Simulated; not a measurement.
# Zn3H: from the start to rest, part 2 of 2

Aim: in Zn3H, a borrowed structure type, volume estimated, relax the atoms in a fixed cell, then read levels, charges and fields where it ends.

DFT, PBEsol, no spin polarisation, plane waves, PAW. Relaxing the atoms in a fixed cell.

## 3. More of the same log: semilocal partner

The log, continued:

```text
relax step   4: F+E_penalty+E_count = -19713.48587136 eV  Δ(F+E_penalty+E_count) = -2.223e-1 eV  max|allowed force component| = 4.539e-1 eV/Å  Δτ_max = 0.1950 Å  (6 SCF iters, dr2 threshold 1.00e-4 eV, accepted)
SCF iter   1: F=—  HF=-19713.564387 eV  |F-HF|=—  |Δ(HF+E_count)|=         —  Δρ=3.89e-3  dr2=1.69e-2  ethr=2.49e-4  ⟨swp⟩=4.8  Hψ=4039  notcnv=0  defer=18
preconditioner: auto → Kerker (q_TF=auto, 2.625 Å⁻¹)  [metal: Δε(μ)=0.021 eV  Ē_g=10.981 eV  σ=0.100 eV  W_gap=0.05  n_scr=26 (ndim 8)  ℏωp=33.1 eV  f_vac=0.000  D(μ)=2.80/eV (n_scr^D=20)]
SCF iter   2: F=—  HF=-19713.561265 eV  |F-HF|=—  |Δ(HF+E_count)|=   3.12e-3  Δρ=1.99e-3  dr2=5.30e-3  ethr=2.28e-5  ⟨swp⟩=2.0  Hψ=2289  notcnv=0  defer=18
SCF iter   3: F=—  HF=-19713.560226 eV  |F-HF|=—  |Δ(HF+E_count)|=   1.04e-3  Δρ=1.49e-3  dr2=1.91e-3  ethr=7.17e-6  ⟨swp⟩=2.0  Hψ=2414  notcnv=0  defer=18
SCF iter   4: F=—  HF=-19713.559428 eV  |F-HF|=—  |Δ(HF+E_count)|=   7.97e-4  Δρ=4.09e-4  dr2=1.41e-4  ethr=2.58e-6  ⟨swp⟩=2.0  Hψ=2415  notcnv=0  defer=18
SCF iter   5: F=—  HF=-19713.559412 eV  |F-HF|=—  |Δ(HF+E_count)|=   1.69e-5  Δρ=1.56e-4  dr2=1.58e-5  ethr=1.35e-7  ⟨swp⟩=12.3  Hψ=12248  notcnv=0
SCF iter   6: F=-19713.559400 eV  HF=-19713.559403 eV  |F-HF|=2.78e-6  |Δ(HF+E_count)|=   8.49e-6  Δρ=6.20e-5  dr2=2.52e-6  ethr=2.14e-8  ⟨swp⟩=12.1  Hψ=13434  notcnv=0
SCF 5 converged in 6 iterations: F = -19713.559400 eV  dr2 = 2.52e-6
relax step   5: F+E_penalty+E_count = -19713.55940027 eV  Δ(F+E_penalty+E_count) = -7.353e-2 eV  max|allowed force component| = 1.378e-1 eV/Å  Δτ_max = 0.1950 Å  (6 SCF iters, dr2 threshold 1.00e-4 eV, accepted)
SCF iter   1: F=—  HF=-19713.564597 eV  |F-HF|=—  |Δ(HF+E_count)|=         —  Δρ=7.78e-4  dr2=5.47e-4  ethr=9.43e-6  ⟨swp⟩=2.8  Hψ=3199  notcnv=0  defer=30
preconditioner: auto → Kerker (q_TF=auto, 2.625 Å⁻¹)  [metal: Δε(μ)=0.048 eV  Ē_g=10.987 eV  σ=0.100 eV  W_gap=0.12  n_scr=26 (ndim 8)  ℏωp=33.1 eV  f_vac=0.000  D(μ)=2.72/eV (n_scr^D=20)]
SCF iter   2: F=—  HF=-19713.564496 eV  |F-HF|=—  |Δ(HF+E_count)|=   1.02e-4  Δρ=3.92e-4  dr2=1.66e-4  ethr=7.39e-7  ⟨swp⟩=2.3  Hψ=2477  notcnv=0  defer=30
SCF iter   3: F=—  HF=-19713.564465 eV  |F-HF|=—  |Δ(HF+E_count)|=   3.03e-5  Δρ=2.83e-4  dr2=7.66e-5  ethr=2.25e-7  ⟨swp⟩=2.0  Hψ=2385  notcnv=0  defer=30
SCF iter   4: F=—  HF=-19713.564438 eV  |F-HF|=—  |Δ(HF+E_count)|=   2.70e-5  Δρ=7.65e-5  dr2=3.73e-6  ethr=1.04e-7  ⟨swp⟩=2.0  Hψ=2420  notcnv=0  defer=30
SCF iter   5: F=-19713.564437 eV  HF=-19713.564438 eV  |F-HF|=1.09e-6  |Δ(HF+E_count)|=   1.98e-8  Δρ=3.05e-5  dr2=5.45e-7  ethr=2.36e-9  ⟨swp⟩=13.2  Hψ=12410  notcnv=0
SCF 6 converged in 5 iterations: F = -19713.564437 eV  dr2 = 5.45e-7
relax step   6: F+E_penalty+E_count = -19713.56443720 eV  Δ(F+E_penalty+E_count) = -5.037e-3 eV  max|allowed force component| = 1.162e-2 eV/Å  Δτ_max = 0.0396 Å  (5 SCF iters, dr2 threshold 1.75e-6 eV, accepted)
SCF iter   1: F=—  HF=-19713.564488 eV  |F-HF|=—  |Δ(HF+E_count)|=         —  Δρ=6.86e-5  dr2=3.78e-6  ethr=3.42e-8  ⟨swp⟩=3.0  Hψ=3079  notcnv=0
preconditioner: auto → Kerker (q_TF=auto, 2.625 Å⁻¹)  [metal: Δε(μ)=0.045 eV  Ē_g=10.984 eV  σ=0.100 eV  W_gap=0.11  n_scr=26 (ndim 8)  ℏωp=33.1 eV  f_vac=0.000  D(μ)=2.73/eV (n_scr^D=20)]
SCF iter   2: F=—  HF=-19713.564474 eV  |F-HF|=—  |Δ(HF+E_count)|=   1.35e-5  Δρ=3.16e-5  dr2=9.85e-7  ethr=5.11e-9  ⟨swp⟩=2.0  Hψ=2540  notcnv=0
SCF iter   3: F=—  HF=-19713.564474 eV  |F-HF|=—  |Δ(HF+E_count)|=   2.08e-7  Δρ=1.99e-5  dr2=5.25e-7  ethr=1.33e-9  ⟨swp⟩=2.0  Hψ=2120  notcnv=0
SCF iter   4: F=-19713.564474 eV  HF=-19713.564474 eV  |F-HF|=1.52e-8  |Δ(HF+E_count)|=   1.15e-7  Δρ=5.34e-6  dr2=2.42e-8  ethr=1.35e-10  ⟨swp⟩=8.8  Hψ=9983  notcnv=0
SCF 7 converged in 4 iterations: F = -19713.564474 eV  dr2 = 2.42e-8
relax step   7: F+E_penalty+E_count = -19713.56447398 eV  Δ(F+E_penalty+E_count) = -3.678e-5 eV  max|allowed force component| = 5.965e-3 eV/Å  Δτ_max = 0.0026 Å  (4 SCF iters, accepted)
SCF converged after 4 iterations
Free energy (F): -19713.564474 eV
Harris-Foulkes:  -19713.564474 eV  (|F-HF|=1.52e-8)
Internal energy: -19713.479069 eV  (E = F + TS)
E sigma→0 (E₀):  -19713.521772 eV
Entropy (-TS):   -0.085405 eV (-10.676 meV/atom)
Fermi energy:    10.933716 eV
--- Per-component energies (eV) ---
  E_band       = 277.890227
  E_kinetic    = 819.572463
  E_local      = -9614.291072  (includes V_loc(G=0)·N_el)
  E_nonlocal   = 3668.514585
  E_hartree    = 4043.325464
  E_xc         = -840.226442
  E_vxc        = -348.769728  (∫ρ·V_xc dr)
  E_paw        = -10720.277634  (= ΣΔE_a)
  E_vpaw       = -2333.773113  (= ΣTr[D̂ρ^β])
  E_aug_tail   = -0.004425  (compensation charges beyond the density's cutoff)
  E_ewald      = -7074.876138
  E_core_change = 4.784130  (= ΣΔE_core)
  E_smearing   = -0.085405  (= −TS)
  E_closure    = 0.000000  (closes the sum)
  Σ components = -19713.564474   (vs F -19713.564474, Δ=0.00e0)
--- Forces (eV/Å), atoms counted from 1 ---
  atom   1  H     -0.00000000    -0.00000000    -0.00011130
  atom   2  H      0.00000000     0.00000000     0.00011130
  atom   3  Zn     0.00000000     0.00000000     0.00000000
  atom   4  Zn     0.00000000     0.00000000     0.00000000
  atom   5  Zn     0.00000000     0.00000000    -0.00000000
  atom   6  Zn    -0.00000000    -0.00000000     0.00000000
  atom   7  Zn     0.00000000     0.00000000     0.00596483
  atom   8  Zn    -0.00000000    -0.00000000    -0.00596483
  max |Σ_I F_I| component: 8.67e-19 eV/Å
--- Stress (GPa, compression-positive) ---
        8.425553      -0.000000      -0.000000
       -0.000000       8.425553      -0.000000
       -0.000000      -0.000000       7.655059
  P = ⅓ Tr σ = 8.1687 GPa (81.687 kbar)
--- Band table (eV; the first three rows and the last of 30) ---
  k-point 0: bands = ["-0.6821", "1.3559", "1.7428", "2.1221", "2.1873", "2.3931", "2.3967", "2.3967", "2.4031", "2.5798", "2.5798", "2.8164", "2.8586", "2.9147", "3.2334", "3.2334", "3.4420", "3.4611", "3.4611", "3.5332", "3.5729", "3.5778", "3.6720", "3.6720", "3.6964", "3.7232", "3.7725", "3.9001", "3.9201", "3.9201", "3.9301", "3.9479", "4.2051", "9.4271", "11.7407", "11.8917", "11.8917", "12.4926", "12.4926", "13.8400", "14.1905", "15.1338", "15.4181", "17.6949", "19.0791"]
  k-point 1: bands = ["-0.6373", "1.2350", "1.6946", "2.1234", "2.2198", "2.3714", "2.3714", "2.3910", "2.4107", "2.6326", "2.6326", "2.7320", "2.7643", "2.9635", "3.2000", "3.2000", "3.4093", "3.4093", "3.4480", "3.5279", "3.5393", "3.5713", "3.6226", "3.6886", "3.7192", "3.7192", "3.8880", "3.9346", "3.9346", "3.9479", "3.9582", "4.2051", "4.3189", "8.9627", "11.6214", "11.6214", "11.7684", "12.8872", "12.8872", "13.3735", "14.9780", "15.2525", "15.6938", "17.5803", "17.8634"]
  k-point 2: bands = ["-0.5317", "0.9643", "1.6498", "2.1261", "2.2672", "2.3378", "2.3378", "2.3867", "2.4382", "2.5975", "2.6650", "2.7427", "2.7427", "3.0799", "3.0940", "3.0940", "3.3640", "3.3640", "3.4636", "3.5139", "3.5201", "3.5613", "3.6185", "3.6244", "3.7668", "3.7668", "3.8812", "3.9479", "3.9695", "3.9695", "3.9902", "4.2051", "5.2009", "7.9752", "11.3361", "11.3361", "11.7983", "13.1665", "13.4846", "13.4846", "14.8346", "16.1970", "16.7987", "16.8729", "16.8729"]
  k-point 29: bands = ["1.9727", "2.1251", "2.1258", "2.1444", "2.4176", "2.4492", "2.4584", "2.5923", "2.8119", "2.8613", "2.9572", "3.0216", "3.0496", "3.0781", "3.1688", "3.1727", "3.1851", "3.2617", "3.2937", "3.3223", "3.4520", "3.4979", "3.5538", "3.5663", "3.6164", "3.6662", "3.8619", "3.8710", "3.9380", "3.9402", "4.5552", "6.0240", "7.3343", "7.4158", "7.5886", "7.8216", "8.4372", "9.0396", "9.7575", "11.0384", "12.1646", "12.1667", "14.9092", "15.2143", "16.3907"]
--- Relaxed structure (7 steps of the walk, 7 accepted, 0 SCFs on fresh bases) ---
  F+E_penalty+E_count = -19713.56447398 eV   max|allowed force component| = 5.965e-3 eV/Å
  atoms:
    - { symbol: H, position: [0.07094777970425392, 0.07094777970425392, 0.8581044405914923] }
    - { symbol: H, position: [0.9290522202957461, 0.9290522202957461, 0.14189555940850784] }
    - { symbol: Zn, position: [0.5, 2.2129811081814915e-19, -4.425962216362983e-19] }
    - { symbol: Zn, position: [2.2129811081814915e-19, 0.5, -4.425978759975234e-19] }
    - { symbol: Zn, position: [0.75, 0.24999999999999994, 0.5] }
    - { symbol: Zn, position: [0.24999999999999994, 0.75, 0.5] }
    - { symbol: Zn, position: [0.6276528591788391, 0.6276528591788391, 0.7446942816423218] }
    - { symbol: Zn, position: [0.3723471408211608, 0.3723471408211608, 0.2553057183576784] }
--- Löwdin populations: 8 sites ---
  site symbol       q [e]
     0      H      1.4565
     1      H      1.4565
     2     Zn     11.2843
     3     Zn     11.2843
     4     Zn     11.5061
     5     Zn     11.5061
     6     Zn     11.4272
     7     Zn     11.4272
  spilling = 0.035835 (of n_electrons = 74.000000)
--- Bader charges: 8 sites ---
  site symbol  charge [e]  shift [e]
     0      H     -0.2345     0.0016
     1      H     -0.2345     0.0016
     2     Zn      0.1538     0.0014
     3     Zn      0.1539     0.0014
     4     Zn      0.0241     0.0000
     5     Zn      0.0241     0.0000
     6     Zn      0.0566     0.0001
     7     Zn      0.0565     0.0001
  estimated error of the sums over rays = 4.0e-4 e
```

It took 60 s on 2 threads of AMD EPYC 7R43 (Zen 3), shared host; peak memory 0.49 GiB.

The steps of the relaxation:

```
step  energy from step 1 (eV/cell)  largest force component (eV/Å)
   1                        0.0000                          0.2867
   2                       -0.0752                          0.3551
   3                       -0.2677                          0.6045
   4                       -0.4900                          0.4539
   5                       -0.5635                          0.1378
   6                       -0.5685                          0.0116
   7                       -0.5686                          0.0060
```

Step 1 is the start.

The largest move, 0.68 Å, is shared by several atoms, H1 among them.

## 4. States by energy

Counts of states in windows (eV from the Fermi level; tetrahedra), total and projected:

```
from    to  total  Zn s   Zn d
-8.0  -7.0  34.40  0.55  33.67
-7.0  -6.0   5.14  0.62   4.30
-6.0  -5.0   1.50  0.84   0.37
-5.0  -4.0   1.56  0.84   0.25
-4.0  -3.0   1.63  0.79   0.18
-3.0  -2.0   1.67  0.70   0.12
-2.0  -1.0   1.57  0.81   0.08
-1.0   0.0   2.08  0.82   0.08
 0.0   1.0   2.13  0.68   0.06
 1.0   2.0   2.19  0.58   0.04
 2.0   3.0   2.44  0.56   0.04
 3.0   4.0   1.84  0.32   0.02
```

## 5. Charges

Gathered by element (positive charge: electrons given up): Löwdin charges also hold the electrons that the projection spills.

```
element  atoms  Bader charge (e)  Bader volume (Å³)  Löwdin charge (e)
      H      2             -0.23                5.2              -0.46
     Zn      6    +0.02 to +0.15       12.3 to 14.7     +0.49 to +0.72
```

Löwdin charges rest on a small set of atomic orbitals that misses 3.6 % of the electrons, so they need not add up to the cell's charge and can differ from Bader's even in sign.

## 6. Real-space fields

Maps in the plane spanned by a and b at height 0.500 along c (axes of the input's cell), one cell: a runs left to right (11 points from zero), b bottom to top (11 points), 90° apart. Near the nuclei they are pseudo-fields.

Valence density. Ten steps from '0' (0.14 e/Å³) to '9' (39.30 e/Å³), finer at the low end (step k begins (100^(k/10) - 1)/99 of the way up):
```
01342100000
13785200000
14896200000
12564100000
01221000000
00000001221
10000014652
10000026984
10000025873
00000012431
00111001110
```

ELF. Ten even steps from '0' (0.00) to '9' (0.31):
```
76224799889
72000579888
72000578888
74002689899
87556898779
89778986557
79989862004
78888750002
78889750002
79889974226
97777887777
```

Atoms within 0.2 Å of the plane, in fractions of a and b: Zn at (0.75, 0.25), Zn at (0.25, 0.75).

Along short contacts, where the density is least:

```
contact  length (Å)  minimum at (fraction)  density (e/Å³)   ELF
  H1–H2       2.086                   0.50           0.198  0.19
Zn5–Zn6       2.519                   0.50           0.292  0.29
```

```
fraction  H1–H2  Zn5–Zn6
     0.2   0.57     4.01
     0.3   0.33    0.883
     0.4  0.226    0.382
     0.5  0.198    0.292
     0.6  0.226    0.382
     0.7   0.33    0.883
     0.8   0.57     4.01
```

(Smooth valence density in e/Å³ at fractions of each contact.)

## 7. Summary of results

This closing draws on all 2 parts.

```
                                                 quantity                         value
                                                    moves                             6
                                            energy gained                 71.1 meV/atom
                                             largest move                    0.68 Å (H)
                     space group (0.01 Å), before / after               I4/mmm / I4/mmm
                          pressure left in the fixed cell                       8.2 GPa
                                                character                         metal
density of states, mean within 0.25 eV of the Fermi level           2.3 per eV per cell
                                            Bader charges  H -0.23, Zn +0.02 to +0.15 e
```

In words: In the fixed cell the largest move of an atom is 0.68 Å; the energy fell by 71.1 meV per atom. The fixed cell still holds a mean pressure of 8.2 GPa, so it would expand if let free. With 16 symmetry operations imposed, the end may be a saddle point towards distortions that break them. It is a metal; within 0.25 eV of the Fermi level the density of states averages 2.3 per eV per cell. Zn loses most charge (+0.08 e on average) and H gains most (-0.23 e).

Limits of this run: the k mesh is coarse for a cell without a gap; the SCF threshold is loose for a stress.
